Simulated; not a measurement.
# Sc3Ga: from a guess to a relaxed structure, part 3 of 3

The task: take a trial cell of Sc3Ga to zero force and stress.

DFT PBE, scalar-relativistic, plane waves, PAW.

**6. Changing settings: mp_grid.grid [8, 8, 8], n_extra_bands 4**

Input file input.yaml:

```yaml
crystal:
  lattice:
    - [3.6129567073, 2.0859415276, 3.1168870545]
    - [-3.6129567073, 2.0859415276, 3.1168870545]
    - [0.0, -4.1718830551, 3.1168870545]
  atoms:
    - { symbol: Sc, position: [0.0, 0.0, 0.5], spin: 0.3 }
    - { symbol: Sc, position: [0.5, 0.0, 0.0], spin: 0.3 }
    - { symbol: Sc, position: [0.0, 0.5, 0.0], spin: 0.3 }
    - { symbol: Ga, position: [0.0, 0.0, 0.0] }
basis:
  ecutwfc: 420
kpoints:
  mp_grid: { grid: [8, 8, 8] }
hamiltonian:
  xc: pbe
scf:
  occupations: { method: gaussian, width: 0.1 }
  n_extra_bands: 4
output:
  forces: true
  eigenvalues: true
  stress: true
magnetization:
  spin_polarized: true
```

The run is started by

```
$ dft run input.yaml --threads 1 --pin off --max-ram 2560MiB --backend cpu --events-out ev --progress --plain --runs-dir out
```

What it wrote:

```text
Warning: the band count 27 (scf.n_extra_bands) hosts the net moment |M| = 0.9000 μB (N_el = 46) but caps the reachable moment at 2·n_bands − N_el = 8.0000 μB, below the 29 bands that the automatic rule leaves for it — a moment growing past the seed, or the majority channel's smearing tail, pins there with fewer empty majority states than that count leaves; raise or omit scf.n_extra_bands unless the cap is intended
Warning: RAYON_NUM_THREADS=1 ignored (pool sized by the plan → 1); use --threads N
scf.n_extra_bands = 4 over 23 filled bands (N_el = 46.0): the run solves 27 bands
Engine: dft, x86_64-unknown-linux-gnu
Pseudopotentials: kind: paw
Pseudopotential: Sc, paw, valence charge 11, recommended cutoff 420 eV (normal), Sc.paw
Pseudopotential: Ga, paw, valence charge 13, recommended cutoff 420 eV (normal), Ga.paw
Functional definition: PBE
  parameter kappa = 0.804
  parameter beta = 0.06672455060314922
  exchange = pbe_x(kappa = kappa, mu = beta*pi^2/3)
  correlation = pbe_c(beta = beta)
Crystal: 4 atoms, lattice volume = 140.941 Å³
Basis set: ecut = 420 eV, 2747 PW (Γ), exchange–correlation on 72×72×72 points (8 copies of the dense FFT grid, shifted against one another)
Bands: 27, of which v1, the nominal top of the filled ones, is band 23 counted from 1 (22 counted from 0)
Symmetry: 12 space group operations
Space group: R-3m (ITA 166), of the structure as read, at distance tolerance 5.2e-5 Å
Magnetic group: BNS 166.97 (UNI 1327), of the structure as read, at distance tolerance 5.2e-5 Å
k-points: 65 of 512
Non-local potential: Sc, projectors of the file, l = 0: 3, l = 1: 2, l = 2: 3, l = 3: 1
Non-local potential: Ga, projectors of the file, l = 0: 2, l = 1: 2, l = 2: 3, l = 3: 1
PAW form: soft (Blöchl's): semilocal exchange-correlation on the pseudo side does not see the compensation charge
PAW one-centre angular grid: Sc, 590 points (default); XC on 64 Gauss nodes
PAW one-centre angular grid: Ga, 590 points (default); XC on 64 Gauss nodes
Initial density: superposition of atomic densities (chi_scale 0.1, normalization cell)
Starting moments: Σ|m| = 0.9 μB on 3 of 4 sites
Initial wavefunctions: pseudopotential atomic-orbital guess
Functional: x = pbe(κ = 0.804, μ = 0.2195149727645171), c = pbe(β = 0.06672455060314922)
SCF iter   1: F=—  HF=-10189.652863 eV  |F-HF|=—  |Δ(HF+E_count)|=         —  Δρ=2.17e-2 (↑2.17e-2 ↓1.85e-2)  dr2=5.76e0  dr2_m=4.44e-2  M=0.381 μB ∫|m|=0.393 μB  β_m=0.30  ethr=3.10e-3  ⟨swp⟩=5.7  Hψ=14903  notcnv=0
Mixer restart at iter 1: flushing history
preconditioner: auto → Kerker (q_TF=auto, 2.264 Å⁻¹)  [metal: Δε(μ)=0.000 eV  Ē_g=3.314 eV  σ=0.100 eV  W_gap=0.00  n_scr=26 (ndim 8)  ℏωp=10.8 eV  f_vac=0.043  D(μ)=9.04/eV (n_scr^D=86)]
spin=Collinear: Kerker preconditioning applied to the charge; magnetization (m = ρ↑ − ρ↓) channel mixes plain (no charge-response kernel on spin).
SCF iter   2: F=—  HF=-10188.975497 eV  |F-HF|=—  |Δ(HF+E_count)|=   6.77e-1  Δρ=1.57e-2 (↑1.57e-2 ↓1.42e-2)  dr2=3.53e0  dr2_m=2.17e-2  M=0.387 μB ∫|m|=0.397 μB  β_m=0.65  ethr=3.10e-3  ⟨swp⟩=2.0  Hψ=5475  notcnv=0
SCF iter   3: F=—  HF=-10188.049035 eV  |F-HF|=—  |Δ(HF+E_count)|=   9.26e-1  Δρ=3.19e-3 (↑3.19e-3 ↓3.10e-3)  dr2=1.09e-1  dr2_m=1.06e-4  M=0.367 μB ∫|m|=0.371 μB  β_m=0.81  ethr=3.10e-3  ⟨swp⟩=4.0  Hψ=7621  notcnv=0  defer=4
SCF iter   4: F=—  HF=-10188.037945 eV  |F-HF|=—  |Δ(HF+E_count)|=   1.11e-2  Δρ=1.16e-3 (↑1.08e-3 ↓1.16e-3)  dr2=1.51e-2  dr2_m=6.02e-5  M=0.380 μB ∫|m|=0.381 μB  β_m=0.90  ethr=2.36e-4  ⟨swp⟩=2.1  Hψ=5770  notcnv=0  defer=1
SCF iter   5: F=—  HF=-10188.042548 eV  |F-HF|=—  |Δ(HF+E_count)|=   4.60e-3  Δρ=8.84e-4 (↑8.84e-4 ↓8.44e-4)  dr2=4.04e-3  dr2_m=1.05e-4  M=0.423 μB ∫|m|=0.423 μB  β_m=0.76  ethr=3.29e-5  ⟨swp⟩=2.0  Hψ=5055  notcnv=0
SCF iter   6: F=—  HF=-10188.040447 eV  |F-HF|=—  |Δ(HF+E_count)|=   2.10e-3  Δρ=5.91e-4 (↑5.91e-4 ↓4.26e-4)  dr2=1.61e-3  dr2_m=1.39e-4  M=0.455 μB ∫|m|=0.455 μB  β_m=0.81  ethr=8.78e-6  ⟨swp⟩=2.0  Hψ=4874  notcnv=0
SCF iter   7: F=—  HF=-10188.040752 eV  |F-HF|=—  |Δ(HF+E_count)|=   3.05e-4  Δρ=3.98e-4 (↑3.79e-4 ↓3.98e-4)  dr2=3.34e-4  dr2_m=1.70e-4  M=0.524 μB ∫|m|=0.524 μB  β_m=0.90  ethr=3.49e-6  ⟨swp⟩=2.0  Hψ=4989  notcnv=0
SCF iter   8: F=—  HF=-10188.041662 eV  |F-HF|=—  |Δ(HF+E_count)|=   9.09e-4  Δρ=4.71e-4 (↑4.71e-4 ↓4.12e-4)  dr2=4.26e-5  dr2_m=2.47e-4  M=0.645 μB ∫|m|=0.646 μB  β_m=0.95  ethr=7.25e-7  ⟨swp⟩=2.7  Hψ=6818  notcnv=0
SCF iter   9: F=—  HF=-10188.042473 eV  |F-HF|=—  |Δ(HF+E_count)|=   8.12e-4  Δρ=4.64e-4 (↑4.55e-4 ↓4.64e-4)  dr2=1.28e-5  dr2_m=2.70e-4  M=0.754 μB ∫|m|=0.755 μB  β_m=0.59  ethr=9.26e-8  ⟨swp⟩=3.0  Hψ=7268  notcnv=0
SCF iter  10: F=-10188.044137 eV  HF=-10188.043957 eV  |F-HF|=1.80e-4  |Δ(HF+E_count)|=   1.48e-3  Δρ=4.93e-4 (↑4.93e-4 ↓4.42e-4)  dr2=1.02e-5  dr2_m=2.81e-4  M=0.942 μB ∫|m|=0.942 μB  β_m=0.30  ethr=2.79e-8  ⟨swp⟩=4.0  Hψ=7943  notcnv=0
SCF iter  11: F=-10188.045031 eV  HF=-10188.044846 eV  |F-HF|=1.85e-4  |Δ(HF+E_count)|=   8.90e-4  Δρ=4.44e-4 (↑4.44e-4 ↓4.35e-4)  dr2=1.60e-5  dr2_m=2.47e-4  M=1.061 μB ∫|m|=1.062 μB  β_m=0.70  ethr=2.23e-8  ⟨swp⟩=3.8  Hψ=7691  notcnv=0  defer=1
SCF iter  12: F=-10188.046535 eV  HF=-10188.046438 eV  |F-HF|=9.70e-5  |Δ(HF+E_count)|=   1.59e-3  Δρ=2.82e-4 (↑2.78e-4 ↓2.82e-4)  dr2=1.64e-5  dr2_m=9.85e-5  M=1.294 μB ∫|m|=1.295 μB  β_m=0.52  ethr=2.23e-8  ⟨swp⟩=4.0  Hψ=8300  notcnv=0  defer=1
SCF iter  13: F=-10188.046728 eV  HF=-10188.046629 eV  |F-HF|=9.94e-5  |Δ(HF+E_count)|=   1.91e-4  Δρ=5.16e-4 (↑5.16e-4 ↓5.00e-4)  dr2=1.98e-5  dr2_m=3.28e-4  M=1.592 μB ∫|m|=1.596 μB  β_m=1.00  ethr=2.23e-8  ⟨swp⟩=4.6  Hψ=10391  notcnv=0  defer=1
SCF iter  14: F=-10188.047063 eV  HF=-10188.047055 eV  |F-HF|=8.39e-6  |Δ(HF+E_count)|=   4.26e-4  Δρ=8.83e-5 (↑8.52e-5 ↓8.83e-5)  dr2=1.56e-6  dr2_m=9.38e-6  M=1.441 μB ∫|m|=1.443 μB  β_m=1.00  ethr=2.23e-8  ⟨swp⟩=4.0  Hψ=8150  notcnv=0  defer=1
SCF iter  15: F=-10188.047056 eV  HF=-10188.047050 eV  |F-HF|=6.07e-6  |Δ(HF+E_count)|=   4.48e-6  Δρ=1.20e-4 (↑1.20e-4 ↓1.17e-4)  dr2=6.96e-7  dr2_m=1.80e-5  M=1.433 μB ∫|m|=1.435 μB  β_m=1.00  ethr=3.40e-9  ⟨swp⟩=2.9  Hψ=7078  notcnv=0  defer=1
SCF iter  16: F=-10188.047094 eV  HF=-10188.047094 eV  |F-HF|=7.11e-8  |Δ(HF+E_count)|=   4.38e-5  Δρ=1.92e-5 (↑1.92e-5 ↓1.78e-5)  dr2=2.13e-7  dr2_m=3.81e-7  M=1.484 μB ∫|m|=1.486 μB  β_m=0.97  ethr=1.51e-9  ⟨swp⟩=4.1  Hψ=8391  notcnv=0  defer=1
SCF iter  17: F=-10188.047095 eV  HF=-10188.047094 eV  |F-HF|=1.25e-7  |Δ(HF+E_count)|=   4.07e-7  Δρ=2.14e-5 (↑2.14e-5 ↓2.05e-5)  dr2=9.23e-8  dr2_m=5.47e-7  M=1.471 μB ∫|m|=1.472 μB  β_m=0.96  ethr=4.64e-10  ⟨swp⟩=3.7  Hψ=7690  notcnv=0  defer=1
SCF iter  18: F=-10188.047095 eV  HF=-10188.047095 eV  |F-HF|=1.42e-7  |Δ(HF+E_count)|=   3.57e-7  Δρ=1.86e-5 (↑1.68e-5 ↓1.86e-5)  dr2=3.34e-8  dr2_m=4.00e-7  M=1.471 μB ∫|m|=1.473 μB  β_m=0.90  ethr=2.01e-10  ⟨swp⟩=2.9  Hψ=6500  notcnv=0  defer=1
SCF iter  19: F=-10188.047096 eV  HF=-10188.047096 eV  |F-HF|=2.44e-8  |Δ(HF+E_count)|=   8.35e-7  Δρ=7.23e-6 (↑7.23e-6 ↓6.61e-6)  dr2=5.60e-9  dr2_m=6.13e-8  M=1.475 μB ∫|m|=1.477 μB  β_m=0.93  ethr=7.27e-11  ⟨swp⟩=3.6  Hψ=7560  notcnv=0  defer=1
SCF iter  20: F=-10188.047096 eV  HF=-10188.047096 eV  |F-HF|=4.40e-10  |Δ(HF+E_count)|=   1.50e-7  Δρ=4.96e-7 (↑4.96e-7 ↓3.50e-7)  dr2=4.46e-10  dr2_m=1.75e-10  M=1.477 μB ∫|m|=1.479 μB  β_m=0.96  ethr=1.22e-11  ⟨swp⟩=4.0  Hψ=7870  notcnv=0  defer=1
SCF iter  21: F=-10188.047096 eV  HF=-10188.047096 eV  |F-HF|=1.91e-10  |Δ(HF+E_count)|=  6.20e-10  Δρ=2.35e-7 (↑2.34e-7 ↓2.35e-7)  dr2=5.78e-11  dr2_m=6.37e-11  M=1.477 μB ∫|m|=1.479 μB  ethr=1.00e-12  ⟨swp⟩=1.9  Hψ=10015  notcnv=0
SCF 1 converged in 21 iterations: F = -10188.047096 eV  dr2 = 5.78e-11
at 1 of the mixer's solves, the last at iteration 9, it left a direction of its history that read negative out of its fit and stepped the other way along it
SCF converged after 21 iterations
Magnetization: 1.4770 μB (23.7385 up, 22.2615 down)
Absolute magnetization: 1.4793 μB (∫|ρ↑−ρ↓|, with the PAW one-centre terms)
Spin contamination: not available (both channels occupy the highest level that they solve, and more of it may lie above: more bands (scf.n_extra_bands) resolve it)
Per-site moments (μB) at R_I (Å): [(0.22099599017783567, 1.0740773097795104), (0.22099599017783553, 1.0740773097795104), (0.22099599017783578, 1.0740773097795104), (0.009460274928423065, 1.0740773097795104)]
Free energy (F): -10188.047096 eV
Harris-Foulkes:  -10188.047096 eV  (|F-HF|=1.91e-10)
Internal energy: -10188.005443 eV  (E = F + TS)
E sigma→0 (E₀):  -10188.026270 eV
Entropy (-TS):   -0.041653 eV (-10.413 meV/atom)
Fermi energy:    5.217455 eV
--- Per-component energies (eV) ---
  E_band       = -752.322548
  E_kinetic    = 893.495326
  E_local      = -6341.164356  (includes V_loc(G=0)·N_el)
  E_nonlocal   = 668.888753
  E_hartree    = 2607.768041
  E_xc         = -380.139634
  E_vxc        = -442.549160  (∫ρ·V_xc dr)
  E_paw        = -4847.855100  (= ΣΔE_a)
  E_vpaw       = -746.529123  (= ΣTr[D̂ρ^β])
  E_aug_tail   = -0.000084  (compensation charges beyond the density's cutoff)
  E_ewald      = -2788.998389
  E_smearing   = -0.041653  (= −TS)
  E_closure    = -0.000000  (closes the sum)
  Σ components = -10188.047096   (vs F -10188.047096, Δ=0.00e0)
--- Forces (eV/Å), atoms counted from 1 ---
  atom   1  Sc     0.00000000    -0.00000000    -0.00000000
  atom   2  Sc     0.00000000    -0.00000000     0.00000000
  atom   3  Sc    -0.00000000     0.00000000     0.00000000
  atom   4  Ga     0.00000000     0.00000000    -0.00000000
  max |Σ_I F_I| component: 1.26e-29 eV/Å
--- Stress (GPa, compression-positive) ---
        0.007340       0.000000       0.000000
        0.000000       0.007340      -0.000000
        0.000000      -0.000000       0.005147
  P = ⅓ Tr σ = 0.0066 GPa (0.066 kbar)
--- Band table (eV; the first three rows and the last of 130) ---
  k-point 0 ↑: bands = ["-45.2447", "-45.2318", "-45.2318", "-23.9428", "-23.9428", "-23.9370", "-23.9176", "-23.9147", "-23.9147", "-23.7246", "-23.7021", "-23.7021", "-9.1170", "-9.1170", "-9.0398", "-9.0388", "-9.0388", "-2.1617", "3.0275", "4.7138", "4.7138", "4.8138", "4.8399", "4.8674", "4.8674", "4.9652", "4.9652"]
  k-point 1 ↑: bands = ["-45.2443", "-45.2323", "-45.2318", "-23.9423", "-23.9417", "-23.9357", "-23.9184", "-23.9149", "-23.9147", "-23.7250", "-23.7046", "-23.7026", "-9.1169", "-9.1114", "-9.0394", "-9.0384", "-9.0380", "-2.0975", "3.0335", "4.2740", "4.6302", "4.6721", "4.7897", "4.9330", "5.0257", "5.0715", "5.1351"]
  k-point 2 ↑: bands = ["-45.2431", "-45.2334", "-45.2318", "-23.9412", "-23.9385", "-23.9322", "-23.9205", "-23.9157", "-23.9149", "-23.7259", "-23.7108", "-23.7038", "-9.1169", "-9.0981", "-9.0391", "-9.0367", "-9.0362", "-1.9278", "2.8745", "3.8949", "4.4326", "4.4627", "4.9934", "5.0012", "5.0877", "5.1817", "5.2804"]
  k-point 64 ↓: bands = ["-45.0144", "-45.0113", "-45.0113", "-23.7341", "-23.7341", "-23.6992", "-23.6775", "-23.6416", "-23.6416", "-23.5948", "-23.4714", "-23.4714", "-9.0549", "-9.0549", "-9.0220", "-9.0220", "-9.0188", "-0.4125", "2.4474", "2.6023", "2.6023", "4.8890", "5.9373", "6.1201", "6.1201", "6.1545", "6.1545"]
```

It took 21 s on 1 thread of AMD EPYC 9R45 (Zen 5), shared host; peak memory 0.7 GiB.

```csv
run,ending,energy change,pressure (GPa),gap (eV),abs. moment (μB),force (eV/Å),cycles,time
step 5,converged,0,0.0,0.00,1.46,0.00,-,5.3 min
variant,converged,-0.1 meV/atom,0.0,0.00,1.48,0.00,21,21 s
```

Changing the k-point mesh and band count leaves the energy as it was (-0.1 meV/atom).

**7. What came out**

The summary covers parts 1 to 3. Changes of volume or cell count from the first structure of part 1.

```
                              quantity                                                                       value
symmetry at the end (tolerance 0.05 Å)                                                  space group R-3m (No. 166)
                     conventional cell  a = 7.226 Å, b = 7.226 Å, c = 9.351 Å, α = 90.00°, β = 90.00°, γ = 120.00°
                                volume                                                               35.24 Å³/atom
              energy over the elements                                                               +0.61 eV/atom
                       gap on the mesh                                                                none (metal)
                          total moment                                                                1.46 μB/cell
```

What this shows: The space group R-3m (No. 166) is kept, and the volume per atom grows by 82.7 % from the first guess. With a positive formation energy it can't be a ground state. No finished test with a distortion of lower symmetry is shown, so the end may be a saddle point. Other magnetic orders were not searched.
